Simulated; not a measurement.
# K2PtO2: one candidate structure

Aim: relax K2PtO2 from this start, ThCr2Si2 type (I4/mmm, No. 139), and see where it ends.

Program: an electronic-structure code. Level of theory: DFT PBE, scalar-relativistic, plane waves, PAW. These are calculated values, not measurements.

2 further runs of the same task are left out: 2 set aside as unsound or not needed. Runs told in other sessions of the task aren't counted.

## Step 1: The starting structure

The structure is tetragonal, space group I4/mmm (No. 139). Conventional cell: a = 4.261 Å, b = 4.261 Å, c = 11.180 Å, α = 90.00°, β = 90.00°, γ = 90.00°. Around K (site symmetry 4mm) lie 4 O at 2.54 Å and 1 K at 2.82 Å. Pt (site symmetry 4/mmm) has 8 K at 3.33 Å and 8 O at 3.51 Å in its first shell of neighbours. 

Structure file:

```xyz
5
Lattice="-2.1306 2.1306 5.5901 2.1306 -2.1306 5.5901 2.1306 2.1306 -5.5901" Properties=species:S:1:pos:R:3 pbc="T T T"
K     0.0000    0.0000    6.9988
K     0.0000    0.0000    4.1814
Pt    0.0000    0.0000    0.0000
O     2.1306    0.0000    2.7950
O     0.0000    2.1306    2.7950
```

## Step 2: A first look at the start

Contents of input.yaml:

```yaml
crystal:
  lattice:
    - [-2.1305612089, 2.1305612089, 5.5900863401]
    - [2.1305612089, -2.1305612089, 5.5900863401]
    - [2.1305612089, 2.1305612089, -5.5900863401]
  atoms:
    - { symbol: K, position: [0.626, 0.626, 0.0] }
    - { symbol: K, position: [0.374, 0.374, 0.0] }
    - { symbol: Pt, position: [0.0, 0.0, 0.0] }
    - { symbol: O, position: [0.25, 0.75, 0.5] }
    - { symbol: O, position: [0.75, 0.25, 0.5] }
basis:
  ecutwfc: 420
kpoints:
  mp_grid: { grid: [6, 6, 6] }
hamiltonian:
  xc: pbe
scf:
  occupations: { method: gaussian, width: 0.1 }
  lower_state_search: "off"
output:
  forces: true
  stress: true
  eigenvalues: true
```

Run with:

```console
$ dft run input.yaml --threads 1 --pin off --max-ram 2560MiB --backend cpu --events-out ev --progress --plain --runs-dir out
```

Output, cut to the lines that bear on the results:

```text
[...]
SCF converged after 11 iterations
Free energy (F): -16725.261758 eV
[...]
E sigma→0 (E₀):  -16725.229756 eV
Entropy (-TS):   -0.064006 eV (-12.801 meV/atom)
Fermi energy:    5.019030 eV
[...]
--- Forces (eV/Å), atoms counted from 1 ---
  atom   1  K      0.00000000     0.00000000     0.76264061
  atom   2  K      0.00000000     0.00000000    -0.76264061
  atom   3  Pt    -0.00000000     0.00000000     0.00000000
  atom   4  O      0.00000000     0.00000000     0.00000000
  atom   5  O      0.00000000     0.00000000     0.00000000
[...]
--- Stress (GPa, compression-positive) ---
        2.464457      -0.000000       0.000000
       -0.000000       2.464457      -0.000000
        0.000000      -0.000000      -1.429124
  P = ⅓ Tr σ = 1.1666 GPa (11.666 kbar)
--- Band table (eV; the first three rows and the last of 30) ---
[...]
```

Run time: 6.4 s. Hardware: 1 thread of Arm Neoverse V1, shared host; peak memory 0.37 GiB.

Read-out: pressure 1.2 GPa, largest force 0.76 eV/Å, gap on this mesh none (metal). With stress or forces this large, a rough relaxation on a coarse mesh goes ahead of the careful one.

## Step 3: A loose first relaxation

Edit input.yaml of step 2 so:

```diff
@@ -8,5 +8,5 @@
     - { symbol: K, position: [0.374, 0.374, 0.0] }
-    - { symbol: Pt, position: [0.0, 0.0, 0.0] }
-    - { symbol: O, position: [0.25, 0.75, 0.5] }
-    - { symbol: O, position: [0.75, 0.25, 0.5] }
+    - { symbol: Pt, position: [0.0, 0.0, 0.0], spin: 0.45 }
+    - { symbol: O, position: [0.25, 0.75, 0.5], spin: 1.17 }
+    - { symbol: O, position: [0.75, 0.25, 0.5], spin: 1.17 }
 basis:
@@ -24 +24,9 @@
   eigenvalues: true
+  populations: true
+magnetization:
+  spin_polarized: true
+relax:
+  adjacent_minimum: "off"
+  f_tol: 0.04
+  max_steps: 70
+  cell: { stress_tol: 0.4 }
```

Run with:

```console
$ dft run input.yaml --threads 1 --pin off --max-ram 2560MiB --backend cpu --events-out ev --progress --plain --runs-dir out
```

Output:

```text
Warning: RAYON_NUM_THREADS=1 ignored (pool sized by the plan → 1); use --threads N
basis.fft_grid_basis auto: the FFT boxes are laid along the combinations [[1, 0, 1], [0, 1, 1], [0, 0, 1]] of the cell's own vectors, 4.261, 4.261 and 6.350 Å long. The dense box has 30×30×45 points. Along the cell's own vectors, as sized, it would have 45×45×45, 2.25 times as many. Of the 16 symmetry operations that the crystal satisfies within crystal.symmetry.tolerance (time reversal apart; of a slab, those that keep its plane) the dense box along the cell's own vectors carries 16, and the one as laid loses 12 of those. basis.fft_grid_basis: typed keeps the cell's own vectors: state it where this run's energies or levels are differenced outside the engine with another run's, or held beside a run that keeps those vectors.
Engine: dft, aarch64-unknown-linux-gnu
Pseudopotentials: kind: paw
Pseudopotential: K, paw, valence charge 9, recommended cutoff 420 eV (normal), K.paw
Pseudopotential: Pt, paw, valence charge 18, recommended cutoff 420 eV (normal), Pt.paw
Pseudopotential: O, paw, valence charge 6, recommended cutoff 420 eV (normal), O.paw
Functional definition: PBE
  parameter kappa = 0.804
  parameter beta = 0.06672455060314922
  exchange = pbe_x(kappa = kappa, mu = beta*pi^2/3)
  correlation = pbe_c(beta = beta)
Crystal: 5 atoms, lattice volume = 101.500 Å³
Basis set: ecut = 420 eV, 2003 PW (Γ), FFT grids on a1+a3, a2+a3, a3, exchange–correlation on 60×60×90 points (8 copies of the dense FFT grid, shifted against one another)
Bands: 31, of which v1, the nominal top of the filled ones, is band 24 counted from 1 (23 counted from 0)
Symmetry: 16 space group operations
Space group: I4/mmm (ITA 139), of the structure as read, at distance tolerance 4.7e-5 Å
Magnetic group: BNS 139.531 (UNI 1191), of the structure as read, at distance tolerance 4.7e-5 Å
k-points: 30 of 216
Non-local potential: K, projectors of the file, l = 0: 3, l = 1: 2, l = 2: 2
Non-local potential: Pt, projectors of the file, l = 0: 3, l = 1: 2, l = 2: 2, l = 3: 1
Non-local potential: O, projectors of the file, l = 0: 2, l = 1: 2, l = 2: 1
PAW form: soft (Blöchl's): semilocal exchange-correlation on the pseudo side does not see the compensation charge
PAW one-centre angular grid: K, 110 points (default); XC on 64 Gauss nodes
PAW one-centre angular grid: Pt, 590 points (default); XC on 64 Gauss nodes
PAW one-centre angular grid: O, 110 points (default); XC on 64 Gauss nodes
Initial density: superposition of atomic densities (chi_scale 0.1, normalization cell, long waves kept (reshape's long-wave potential 0.10 eV rms))
Starting moments: Σ|m| = 2.79 μB on 3 of 5 sites
Initial wavefunctions: pseudopotential atomic-orbital guess
Functional: x = pbe(κ = 0.804, μ = 0.2195149727645171), c = pbe(β = 0.06672455060314922)
SCF iter   1: F=—  HF=-16732.169150 eV  |F-HF|=—  |Δ(HF+E_count)|=         —  Δρ=9.68e-2 (↑5.23e-2 ↓9.68e-2)  dr2=3.76e1  dr2_m=5.89e-1  M=3.839 μB ∫|m|=3.913 μB  β_m=0.30  ethr=3.10e-3  ⟨swp⟩=7.8  Hψ=8629  notcnv=0
preconditioner: auto → Kerker (q_TF=auto, 2.408 Å⁻¹)  [metal: Δε(μ)=0.007 eV  Ē_g=11.110 eV  σ=0.100 eV  W_gap=0.04  n_scr=32 (ndim 8)  ℏωp=22.1 eV  f_vac=0.000  D(μ)=4.57/eV (n_scr^D=32)]
spin=Collinear: Kerker preconditioning applied to the charge; magnetization (m = ρ↑ − ρ↓) channel mixes plain (no charge-response kernel on spin).
SCF iter   2: F=—  HF=-16727.196454 eV  |F-HF|=—  |Δ(HF+E_count)|=    4.97e0  Δρ=2.56e-2 (↑2.41e-2 ↓2.56e-2)  dr2=4.69e0  dr2_m=5.16e-2  M=2.853 μB ∫|m|=2.971 μB  β_m=0.30  ethr=3.10e-3  ⟨swp⟩=3.0  Hψ=3943  notcnv=0  defer=96
SCF iter   3: F=—  HF=-16726.462479 eV  |F-HF|=—  |Δ(HF+E_count)|=   7.34e-1  Δρ=1.50e-2 (↑1.46e-2 ↓1.50e-2)  dr2=2.08e0  dr2_m=3.10e-2  M=2.757 μB ∫|m|=2.909 μB  β_m=0.30  ethr=3.10e-3  ⟨swp⟩=2.8  Hψ=3309  notcnv=0  defer=99
SCF iter   4: F=—  HF=-16725.939482 eV  |F-HF|=—  |Δ(HF+E_count)|=   5.23e-1  Δρ=1.11e-2 (↑9.95e-3 ↓1.11e-2)  dr2=5.06e-1  dr2_m=2.39e-2  M=2.555 μB ∫|m|=2.759 μB  β_m=0.30  ethr=3.10e-3  ⟨swp⟩=2.8  Hψ=3272  notcnv=0  defer=99
SCF iter   5: F=—  HF=-16725.778459 eV  |F-HF|=—  |Δ(HF+E_count)|=   1.61e-1  Δρ=7.40e-3 (↑7.40e-3 ↓7.14e-3)  dr2=3.18e-1  dr2_m=5.82e-3  M=2.698 μB ∫|m|=2.878 μB  β_m=1.00  ethr=1.05e-3  ⟨swp⟩=3.0  Hψ=3641  notcnv=0  defer=101
SCF iter   6: F=—  HF=-16725.778485 eV  |F-HF|=—  |Δ(HF+E_count)|=   2.56e-5  Δρ=1.74e-2 (↑4.10e-3 ↓1.74e-2)  dr2=6.67e-1  dr2_m=7.27e-2  M=2.491 μB ∫|m|=2.716 μB  β_m=0.30  ethr=6.62e-4  ⟨swp⟩=2.5  Hψ=2697  notcnv=0  defer=99
SCF iter   7: F=—  HF=-16725.772261 eV  |F-HF|=—  |Δ(HF+E_count)|=   6.22e-3  Δρ=8.20e-3 (↑4.53e-3 ↓8.20e-3)  dr2=2.61e-1  dr2_m=5.20e-3  M=2.612 μB ∫|m|=2.844 μB  β_m=0.30  ethr=6.62e-4  ⟨swp⟩=2.5  Hψ=2995  notcnv=0  defer=93
SCF iter   8: F=—  HF=-16725.762850 eV  |F-HF|=—  |Δ(HF+E_count)|=   9.41e-3  Δρ=3.92e-3 (↑3.39e-3 ↓3.92e-3)  dr2=6.93e-2  dr2_m=1.85e-3  M=2.556 μB ∫|m|=2.800 μB  β_m=0.30  ethr=5.45e-4  ⟨swp⟩=1.0  Hψ=1857  notcnv=0  defer=93
Mixer restart at iter 8: flushing history
spin-set hold released at iteration 8 (site moments contracting): the magnetisation degrees of freedom join the quasi-Newton model from the next iteration; the mixer history was flushed
SCF iter   9: F=—  HF=-16725.761945 eV  |F-HF|=—  |Δ(HF+E_count)|=   9.06e-4  Δρ=4.87e-3 (↑1.69e-3 ↓4.87e-3)  dr2=2.53e-2  dr2_m=8.43e-3  M=2.504 μB ∫|m|=2.751 μB  β_m=0.27  ethr=1.44e-4  ⟨swp⟩=1.0  Hψ=1769  notcnv=0  defer=93
SCF iter  10: F=—  HF=-16725.762016 eV  |F-HF|=—  |Δ(HF+E_count)|=   7.10e-5  Δρ=2.54e-3 (↑1.71e-3 ↓2.54e-3)  dr2=3.03e-3  dr2_m=3.20e-3  M=2.517 μB ∫|m|=2.765 μB  β_m=0.18  ethr=5.27e-5  ⟨swp⟩=1.0  Hψ=1904  notcnv=0  defer=93
SCF iter  11: F=—  HF=-16725.763723 eV  |F-HF|=—  |Δ(HF+E_count)|=   1.71e-3  Δρ=1.86e-3 (↑1.36e-3 ↓1.86e-3)  dr2=1.77e-3  dr2_m=1.78e-3  M=2.513 μB ∫|m|=2.764 μB  β_m=0.29  ethr=6.32e-6  ⟨swp⟩=1.1  Hψ=1909  notcnv=0  defer=93
SCF iter  12: F=—  HF=-16725.765907 eV  |F-HF|=—  |Δ(HF+E_count)|=   2.18e-3  Δρ=8.53e-4 (↑6.22e-4 ↓8.53e-4)  dr2=3.98e-4  dr2_m=3.94e-4  M=2.505 μB ∫|m|=2.761 μB  β_m=0.55  ethr=3.69e-6  ⟨swp⟩=2.1  Hψ=2648  notcnv=0  defer=93
SCF iter  13: F=—  HF=-16725.766699 eV  |F-HF|=—  |Δ(HF+E_count)|=   7.93e-4  Δρ=1.96e-4 (↑1.96e-4 ↓1.70e-4)  dr2=4.51e-5  dr2_m=2.25e-5  M=2.500 μB ∫|m|=2.761 μB  β_m=0.77  ethr=8.29e-7  ⟨swp⟩=2.0  Hψ=3048  notcnv=0  defer=93
SCF iter  14: F=—  HF=-16725.766705 eV  |F-HF|=—  |Δ(HF+E_count)|=   5.99e-6  Δρ=2.48e-4 (↑9.14e-5 ↓2.48e-4)  dr2=1.70e-4  dr2_m=1.80e-5  M=2.502 μB ∫|m|=2.764 μB  β_m=0.77  ethr=9.39e-8  ⟨swp⟩=2.1  Hψ=2657  notcnv=0  defer=93
SCF iter  15: F=—  HF=-16725.766712 eV  |F-HF|=—  |Δ(HF+E_count)|=   6.58e-6  Δρ=5.52e-5 (↑5.52e-5 ↓4.56e-5)  dr2=1.60e-6  dr2_m=2.04e-6  M=2.502 μB ∫|m|=2.766 μB  β_m=0.89  ethr=9.39e-8  ⟨swp⟩=2.0  Hψ=2576  notcnv=0  defer=93
SCF iter  16: F=—  HF=-16725.766716 eV  |F-HF|=—  |Δ(HF+E_count)|=   4.67e-6  Δρ=5.64e-5 (↑3.03e-5 ↓5.64e-5)  dr2=1.79e-6  dr2_m=1.48e-6  M=2.504 μB ∫|m|=2.768 μB  β_m=0.94  ethr=3.33e-9  ⟨swp⟩=2.1  Hψ=3183  notcnv=0  defer=93
SCF iter  17: F=—  HF=-16725.766720 eV  |F-HF|=—  |Δ(HF+E_count)|=   3.65e-6  Δρ=1.75e-5 (↑1.49e-5 ↓1.75e-5)  dr2=7.77e-7  dr2_m=1.51e-7  M=2.507 μB ∫|m|=2.772 μB  β_m=0.97  ethr=3.33e-9  ⟨swp⟩=2.2  Hψ=3227  notcnv=0  defer=93
SCF iter  18: F=—  HF=-16725.766721 eV  |F-HF|=—  |Δ(HF+E_count)|=   4.15e-7  Δρ=1.28e-5 (↑6.84e-6 ↓1.28e-5)  dr2=5.06e-7  dr2_m=5.21e-8  M=2.508 μB ∫|m|=2.773 μB  β_m=0.99  ethr=1.62e-9  ⟨swp⟩=2.0  Hψ=3142  notcnv=0  defer=93
SCF iter  19: F=-16725.766721 eV  HF=-16725.766721 eV  |F-HF|=1.17e-8  |Δ(HF+E_count)|=   9.85e-8  Δρ=3.48e-6 (↑1.56e-6 ↓3.48e-6)  dr2=3.10e-8  dr2_m=2.48e-9  M=2.509 μB ∫|m|=2.773 μB  ethr=2.08e-10  ⟨swp⟩=9.8  Hψ=8951  notcnv=0
the search or the solves at the SCF's close seem to have found levels that the self-consistency loop had missed (the run counts 1). By its estimate they hold under 1e-12 electrons; where the run keeps them, the occupations were computed again with them
SCF 1 converged in 19 iterations: F = -16725.766721 eV  dr2 = 3.10e-8
relax step   1: F+E_penalty+E_count = -16725.76672063 eV  Δ(F+E_penalty+E_count) = +0.000e0 eV  max|allowed force component| = 6.333e-1 eV/Å  Δτ_max = 0.0000 Å  P = +2.246 GPa  Ω = 101.500 Å³  (19 SCF iters, dr2 threshold 1.00e-7 eV, accepted)
[... from here on, the SCF cycles and remarks between the steps are left out ...]
relax step   2: F+E_penalty+E_count = -16725.98007171 eV  Δ(F+E_penalty+E_count) = -2.134e-1 eV  max|allowed force component| = 4.397e-2 eV/Å  Δτ_max = 0.1459 Å  P = +0.458 GPa  Ω = 108.812 Å³  energy of the carried Pulay correction = -1.072e-2 eV  (14 SCF iters, dr2 threshold 5.00e-7 eV, accepted)
relax step   3: F+E_penalty+E_count = -16726.12518007 eV  Δ(F+E_penalty+E_count) = -1.451e-1 eV  max|allowed force component| = 8.778e-2 eV/Å  Δτ_max = 0.0851 Å  P = -1.516 GPa  Ω = 113.215 Å³  energy of the carried Pulay correction = -1.682e-2 eV  (14 SCF iters, dr2 threshold 5.00e-7 eV, accepted)
relax step   4: F+E_penalty+E_count = -16726.25850599 eV  Δ(F+E_penalty+E_count) = -1.333e-1 eV  max|allowed force component| = 2.201e-2 eV/Å  Δτ_max = 0.0626 Å  P = -1.617 GPa  Ω = 110.212 Å³  energy of the carried Pulay correction = -1.269e-2 eV  (12 SCF iters, dr2 threshold 5.00e-7 eV, accepted)
relax step   5: F+E_penalty+E_count = -16726.38205004 eV  Δ(F+E_penalty+E_count) = -1.235e-1 eV  max|allowed force component| = 9.938e-2 eV/Å  Δτ_max = 0.0299 Å  P = -1.080 GPa  Ω = 105.009 Å³  energy of the carried Pulay correction = -5.239e-3 eV  (11 SCF iters, dr2 threshold 5.00e-7 eV, accepted)
relax step   6: F+E_penalty+E_count = -16726.43479381 eV  Δ(F+E_penalty+E_count) = -5.274e-2 eV  max|allowed force component| = 4.805e-2 eV/Å  Δτ_max = 0.0054 Å  P = +0.073 GPa  Ω = 99.245 Å³  energy of the carried Pulay correction = +3.464e-3 eV  (10 SCF iters, dr2 threshold 5.00e-7 eV, accepted)
relax step   7: F+E_penalty+E_count = -16726.43670248 eV  Δ(F+E_penalty+E_count) = -1.909e-3 eV  max|allowed force component| = 2.460e-2 eV/Å  Δτ_max = 0.0182 Å  P = +0.041 GPa  Ω = 99.587 Å³  energy of the carried Pulay correction = +2.934e-3 eV  (8 SCF iters, dr2 threshold 5.00e-7 eV, accepted)
relax step   8: F+E_penalty+E_count = -16726.51230042 eV  Δ(F+E_penalty+E_count) = -7.560e-2 eV  max|allowed force component| = 2.554e-2 eV/Å  Δτ_max = 0.0000 Å  P = +0.975 GPa  Ω = 99.587 Å³  stress off target by 1.53e0 GPa  SCF on the basis re-selected at this cell (its energy is not comparable with the rows above)  (9 SCF iters)
relax step   9: F+E_penalty+E_count = -16726.52418792 eV  Δ(F+E_penalty+E_count) = -1.189e-2 eV  max|allowed force component| = 5.629e-2 eV/Å  Δτ_max = 0.0178 Å  P = +0.014 GPa  Ω = 102.075 Å³  energy of the carried Pulay correction = -4.022e-3 eV  (8 SCF iters, dr2 threshold 5.00e-7 eV, accepted)
relax step  10: F+E_penalty+E_count = -16726.52438595 eV  Δ(F+E_penalty+E_count) = -1.980e-4 eV  max|allowed force component| = 1.582e-2 eV/Å  Δτ_max = 0.0120 Å  P = +0.027 GPa  Ω = 102.224 Å³  energy of the carried Pulay correction = -4.269e-3 eV  (8 SCF iters, dr2 threshold 1.98e-7 eV, accepted)
relax step  11: F+E_penalty+E_count = -16726.52960726 eV  Δ(F+E_penalty+E_count) = -5.221e-3 eV  max|allowed force component| = 1.569e-2 eV/Å  Δτ_max = 0.0000 Å  P = +0.109 GPa  Ω = 102.224 Å³  stress off target by 1.54e-1 GPa  SCF on the basis re-selected at this cell (its energy is not comparable with the rows above)  (7 SCF iters)
basis re-selected at this cell: Δ(F+E_penalty+E_count) = -5.221e-3 eV, ΔP = +0.082 GPa vs the last step (what re-selecting the basis moved, of the pressure what is left beyond the Pulay correction that the steps carried, after the strain that the cell walked since its last selection, with what the two solves' SCF thresholds leave and, on support functions, any second-order correction that the steps lacked; it is no measure of the basis error at this ecutwfc). The dense FFT grid was sized anew with the basis: this SCF ran on 36×36×40 points, the steps before it on 32×32×40, so part of this shift can come from that change (see relax.cell in the input reference). This SCF's stress stands 1.54e-1 GPa from its target on what of the cell is left free (relax.cell.stress_tol is 4.00e-1 GPa) and its largest allowed force component is 1.57e-2 eV/Å (relax.f_tol is 4.00e-2 eV/Å): within both
SCF converged after 7 iterations
Magnetization: 2.1579 μB (25.0790 up, 22.9210 down)
Absolute magnetization: 2.4054 μB (∫|ρ↑−ρ↓|, with the PAW one-centre terms)
Spin contamination: 0.0441 ħ² per cell (⟨S²⟩ above its minimum at these occupations)
Per-site moments (μB) at R_I (Å): [(0.001902127902536416, 1.0473326668445515), (0.0019021279025365557, 1.0473326668445517), (0.7727128517948499, 1.258241517393017), (0.7214419385253792, 1.0473326668445515), (0.7214419385253792, 1.0473326668445515)]
Free energy (F): -16726.529607 eV
Harris-Foulkes:  -16726.529607 eV  (|F-HF|=7.28e-11)
Internal energy: -16726.511297 eV  (E = F + TS)
E sigma→0 (E₀):  -16726.520452 eV
Entropy (-TS):   -0.018311 eV (-3.662 meV/atom)
Fermi energy:    5.353931 eV
--- Per-component energies (eV) ---
  E_band       = -576.275583
  E_kinetic    = 1489.888340
  E_local      = -4196.555300  (includes V_loc(G=0)·N_el)
  E_nonlocal   = 327.949016
  E_hartree    = 1516.171377
  E_xc         = -674.024186
  E_vxc        = -812.857030  (∫ρ·V_xc dr)
  E_paw        = -11333.401704  (= ΣΔE_a)
  E_vpaw       = -417.047482  (= ΣTr[D̂ρ^β])
  E_aug_tail   = 0.004795  (compensation charges beyond the density's cutoff)
  E_ewald      = -3856.543635
  E_smearing   = -0.018311  (= −TS)
  E_closure    = -0.000000  (closes the sum)
  Σ components = -16726.529607   (vs F -16726.529607, Δ=0.00e0)
--- Forces (eV/Å), atoms counted from 1 ---
  atom   1  K     -0.00000000    -0.00000000    -0.01569008
  atom   2  K      0.00000000    -0.00000000     0.01569008
  atom   3  Pt     0.00000000     0.00000000     0.00000000
  atom   4  O      0.00000000    -0.00000000     0.00000000
  atom   5  O      0.00000000    -0.00000000     0.00000000
  max |Σ_I F_I| component: 9.65e-18 eV/Å
--- Stress (GPa, compression-positive) ---
        0.153693       0.000000       0.000000
        0.000000       0.153693       0.000000
        0.000000       0.000000       0.018838
  P = ⅓ Tr σ = 0.1087 GPa (1.087 kbar)
--- Band table (eV; the first three rows and the last of 60) ---
  k-point 0 ↑: bands = ["-91.2737", "-45.7085", "-45.5716", "-45.5716", "-22.7570", "-22.4421", "-10.9818", "-10.7972", "-6.9024", "-6.1823", "-6.1823", "-6.1261", "-6.1261", "-5.6981", "3.0613", "3.3501", "3.3501", "3.4923", "4.1686", "4.2891", "4.2891", "4.3021", "4.4138", "4.7387", "4.7387", "4.8238", "11.0024", "11.0024", "12.1067", "13.3929", "14.7560"]
[... 3 lines left out ...]
--- Relaxed structure (9 steps of the walk, 9 accepted, 2 SCFs on fresh bases) ---
  F+E_penalty+E_count = -16726.52960726 eV   max|allowed force component| = 1.569e-2 eV/Å   (the final SCF, on the basis selected at the relaxed cell)
  cell:  # Å, volume = 102.2240 Å³
    - [-2.3992935905714634, 2.3992935905714634, 4.43941861924461]
    - [2.3992935905714634, -2.3992935905714634, 4.43941861924461]
    - [2.3992935905714634, 2.3992935905714634, -4.43941861924461]
  atoms:
    - { symbol: K, position: [0.656454737881158, 0.656454737881158, 1.339346397594162e-34] }
    - { symbol: K, position: [0.3435452621188421, 0.3435452621188421, 7.219154693593715e-35] }
    - { symbol: Pt, position: [9.619963714964557e-19, 9.619963714964557e-19, -2.747173583732065e-35] }
    - { symbol: O, position: [0.24999999999999994, 0.7500000000000001, 0.5000000000000001] }
    - { symbol: O, position: [0.7500000000000001, 0.24999999999999994, 0.5000000000000001] }
--- Löwdin populations: 5 sites ---
  site symbol       q [e]    m [muB]
     0      K      8.2237    -0.0147
     1      K      8.2237    -0.0147
     2     Pt     17.8386     0.6915
     3      O      6.7376     0.7683
     4      O      6.7376     0.7683
  spilling = 0.004973 (of n_electrons = 48.000000)
```

Wall time 2.6 min (1 thread of Arm Neoverse V1, shared host); peak memory 0.46 GiB.

The steps of the relaxation:

```csv
step,E - E(step 1) (eV/cell),largest force component (eV/Å),pressure (GPa),volume (Å³)
1,0.0000,0.6333,2.25,101.50
2,-0.2134,0.0440,0.46,108.81
3,-0.3585,0.0878,-1.52,113.22
4,-0.4918,0.0220,-1.62,110.21
5,-0.6153,0.0994,-1.08,105.01
6,-0.6681,0.0480,0.07,99.24
7,-0.6700,0.0246,0.04,99.59
8,-0.7456,0.0255,0.97,99.59
9,-0.7575,0.0563,0.01,102.07
10,-0.7577,0.0158,0.03,102.22
11,-0.7629,0.0157,0.11,102.22
```

Step 1 is the start. Steps 8, 11 each repeat the geometry before them on a plane-wave basis chosen anew, so the energy can jump there without any move.

Lengths and angles in the start's conventional setting:

|  | before | after | change |
| --- | --- | --- | --- |
| a (Å) | 4.261 | 4.799 | +12.6 % |
| b (Å) | 4.261 | 4.799 | +12.6 % |
| c (Å) | 11.180 | 8.879 | -20.6 % |
| volume (Å³/atom) | 20.30 | 20.44 | +0.7 % |
| shortest distance (Å) | 2.542 | 2.539 | -0.1 % |
| space group (0.01 Å) | I4/mmm | I4/mmm | same |

Forces and stress were held to the start's 16 operations: a distortion of lower symmetry was not tested.

Site by site:

```
atom  moment in the atom's sphere (μB)  Löwdin electrons
  K1                              0.00              8.22
  K2                              0.00              8.22
 Pt3                              0.77             17.84
  O4                              0.72              6.74
  O5                              0.72              6.74
```

The Löwdin counts miss 0.24 of the 48 electrons, which the atomic orbitals do not span, so they are no charges.

(Part 1 of 2 ends here.)
